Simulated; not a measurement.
**CaCu2I6: one candidate of a structure search**

Where does this trial cell of CaCu2I6 go when cell and atoms are let free?

Method: DFT PBE, scalar-relativistic, plane waves, PAW.

2 further runs of the same task are left out: 1 that didn't finish, 1 set aside as unsound or not needed.

## 1. The system as given

The structure is cubic, space group Fm-3m (No. 225). Conventional cell: a = 11.085 Å, b = 11.085 Å, c = 11.085 Å, α = 90.00°, β = 90.00°, γ = 90.00°. Ca (site symmetry m-3m) is surrounded by 12 I at 3.92 Å. Around Cu (site symmetry -43m) lie 6 I at 2.77 Å. I (site symmetry mmm) is surrounded by 2 Cu at 2.77 Å and 2 Ca at 3.92 Å.

As a file:

```cif
data_structure
_symmetry_space_group_name_H-M 'P 1'
_symmetry_Int_Tables_number 1
_cell_length_a 7.8381
_cell_length_b 7.8381
_cell_length_c 7.8381
_cell_angle_alpha 60.000
_cell_angle_beta 60.000
_cell_angle_gamma 60.000
_cell_volume 340.50
loop_
_atom_site_label
_atom_site_type_symbol
_atom_site_fract_x
_atom_site_fract_y
_atom_site_fract_z
_atom_site_occupancy
Ca1 Ca 0.00000 0.00000 0.00000 1
Cu1 Cu 0.75000 0.75000 0.75000 1
Cu2 Cu 0.25000 0.25000 0.25000 1
I1 I 0.50000 0.00000 0.00000 1
I2 I 0.00000 0.50000 0.50000 1
I3 I 0.00000 0.50000 0.00000 1
I4 I 0.50000 0.00000 0.50000 1
I5 I 0.00000 0.00000 0.50000 1
I6 I 0.50000 0.50000 0.00000 1
```

A structure generator made this guess: ordered vacancies on the A sites of perovskite (Fm-3m, No. 225). The dimensions are guesses.

## 2. A first look at the guess

input.yaml reads:

```yaml
crystal:
  lattice:
    - [0.0, 5.54238538, 5.54238538]
    - [5.54238538, 0.0, 5.54238538]
    - [5.54238538, 5.54238538, 0.0]
  atoms:
    - { symbol: Ca, position: [0.0, 0.0, 0.0] }
    - { symbol: Cu, position: [0.75, 0.75, 0.75], spin: 1.0 }
    - { symbol: Cu, position: [0.25, 0.25, 0.25], spin: 1.0 }
    - { symbol: I, position: [0.5, 0.0, 0.0] }
    - { symbol: I, position: [0.0, 0.5, 0.5] }
    - { symbol: I, position: [0.0, 0.5, 0.0] }
    - { symbol: I, position: [0.5, 0.0, 0.5] }
    - { symbol: I, position: [0.0, 0.0, 0.5] }
    - { symbol: I, position: [0.5, 0.5, 0.0] }
basis:
  ecutwfc: 420
kpoints:
  mp_grid: { grid: [4, 4, 4] }
hamiltonian:
  xc: pbe
scf:
  occupations: { method: gaussian, width: 0.1 }
  lower_state_search: "off"
output:
  forces: true
  stress: true
  eigenvalues: true
  populations: true
magnetization:
  spin_polarized: true
```

Command:

```
$ dft run input.yaml --threads 1 --pin off --max-ram 2560MiB --backend cpu --events-out ev --progress --plain --runs-dir out
```

The program printed (excerpt; [...] marks lines left out):

```text
[...]
SCF converged after 20 iterations
Magnetization: 0.0000 μB (75.0000 up, 75.0000 down)
Absolute magnetization: 0.0000 μB (∫|ρ↑−ρ↓|, with the PAW one-centre terms)
Spin contamination: 0.0000 ħ² per cell (⟨S²⟩ above its minimum at these occupations)
[...]
Free energy (F): -60147.621752 eV
[...]
E sigma→0 (E₀):  -60147.605423 eV
Entropy (-TS):   -0.032657 eV (-3.629 meV/atom)
Fermi energy:    5.150509 eV
[...]
--- Forces (eV/Å), atoms counted from 1 ---
  atom   1  Ca    -0.00000000     0.00000000     0.00000000
  atom   2  Cu     0.00000000     0.00000000     0.00000000
  atom   3  Cu     0.00000000     0.00000000     0.00000000
[...]
  atom   7  I      0.00000000     0.00000000    -0.00000000
  atom   8  I      0.00000000    -0.00000000    -0.00000000
[...]
--- Stress (GPa, compression-positive) ---
       -0.946935      -0.000000      -0.000000
       -0.000000      -0.946935      -0.000000
       -0.000000      -0.000000      -0.946935
  P = ⅓ Tr σ = -0.9469 GPa (-9.469 kbar)
--- Band table (eV; the first three rows and the last of 16) ---
[...]
--- Löwdin populations: 9 sites ---
  site symbol       q [e]    m [muB]
     0     Ca      8.3688    -0.0000
     1     Cu     18.3859    -0.0000
     2     Cu     18.3859    -0.0000
     3      I     17.3653     0.0000
     4      I     17.3653     0.0000
     5      I     17.3653     0.0000
     6      I     17.3653     0.0000
     7      I     17.3653     0.0000
     8      I     17.3653     0.0000
  spilling = 0.004452 (of n_electrons = 150.000000)
```

Run time: 55 s. Hardware: 1 thread of Arm Neoverse V2, shared host; peak memory 0.9 GiB.

Site by site:

```
atom  Löwdin electrons
 Ca1              8.37
 Cu2             18.39
 Cu3             18.39
  I4             17.37
  I5             17.37
  I6             17.37
  I7             17.37
  I8             17.37
  I9             17.37
```

The Löwdin counts miss 0.67 of the 150 electrons, which the atomic orbitals do not span, so they are no charges.

Read-out: pressure -0.9 GPa, largest force 0.00 eV/Å, gap on this mesh none (metal). The coarse relaxation is skipped.

[end of part 1 of 3]
